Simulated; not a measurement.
# CH3BOSe: the cost of one run

Computed with the Python package of the program. Level of theory: CAM-B3LYP/6-31G*.

## (1) The structure

Bond lengths: Se1–C2 1.898 Å, C2–B3 1.547 Å, C2–O4 1.362 Å, B3–O4 1.420 Å, Se1–H5 1.560 Å, C2–H6 1.122 Å, B3–H7 1.239 Å. Angles: Se1–C2–B3 111.8°, Se1–C2–O4 112.8°, Se1–C2–H6 123.9°, B3–C2–O4 58.0°, B3–C2–H6 119.0°, O4–C2–H6 113.2°, C2–Se1–H5 92.0°, C2–B3–O4 54.5°, C2–B3–H7 137.1°, O4–B3–H7 144.9°, C2–O4–B3 67.5°.

The script holds or builds the structure itself.

## (2) The script

Input file run_bde.py:

```python
# -*- coding: utf-8 -*-
'''Cost of removing each kind of hydrogen from CH3BOSe, fragments frozen.'''

import dft as az


def total_energy(molecule, charge=0, unpaired=0):
    calc = (
        molecule.calculation()
        .basis(gaussian='6-31G*')  # the orbital basis, by name
        .functional('cam_b3lyp')
    )
    if charge:
        calc = calc.charge(charge)
    if unpaired:
        calc = calc.spin('collinear', total=unpaired)
    return calc.run(threads=1).report['free_energy_ev']

def without(molecule, index):
    rest = az.Crystal.molecule()
    for i, site in enumerate(molecule.cartesian_sites):
        if i != index:
            rest = rest.atom(site.symbol, site.position_ang)
    return rest

geometry_ang = [
    ('Se', (-1.5069, 0.124, -1.0627)),
    ('C', (-0.3038, 0.0427, 0.4024)),
    ('B', (0.9716, -0.7605, 0.0552)),
    ('O', (-0.1064, -1.2272, 0.8535)),
    ('H', (-0.9286, 1.4946, -1.5323)),
    ('H', (-0.2575, 0.8126, 1.2172)),
    ('H', (2.1929, -0.5543, 0.021)),
]
molecule = az.Crystal.molecule()
for symbol, xyz in geometry_ang:
    molecule = molecule.atom(symbol, xyz)

whole = total_energy(molecule, 0)
hydrogen = total_energy(az.Crystal.molecule().atom('H', (0, 0, 0)), 0, 1)
print(f'E(molecule) = {whole:.5f} eV, E(H) = {hydrogen:.5f} eV')
for index in [4, 5, 6]:
    radical = total_energy(without(molecule, index), 0, 1)
    print(f'H{index}: homolysis {96.485332 * (radical + hydrogen - whole):.1f} kJ/mol')
    anion = total_energy(without(molecule, index), -1)
    print(f'H{index}: loss of a proton {96.485332 * (anion - whole):.1f} kJ/mol')
```

## (3) The input behind the calls

The package turns the script's settings into the engine's input (first run):

```yaml
crystal:
  periodic: [false, false, false]
  atoms:
    - { symbol: Se, position_ang: [-1.5069, 0.124, -1.0627] }
    - { symbol: C, position_ang: [-0.3038, 0.0427, 0.4024] }
    - { symbol: B, position_ang: [0.9716, -0.7605, 0.0552] }
    - { symbol: O, position_ang: [-0.1064, -1.2272, 0.8535] }
    - { symbol: H, position_ang: [-0.9286, 1.4946, -1.5323] }
    - { symbol: H, position_ang: [-0.2575, 0.8126, 1.2172] }
    - { symbol: H, position_ang: [2.1929, -0.5543, 0.021] }
basis:
  gaussian:
    orbitals: "6-31G*"
hamiltonian:
  xc: cam_b3lyp
```

## (4) Launch

Started as:

```bash
$ python run_bde.py
```

Q: Estimate wall time and peak memory on 1 thread of Arm Neoverse V2, shared host.

About 36 s, with a peak of 0.31 GiB.
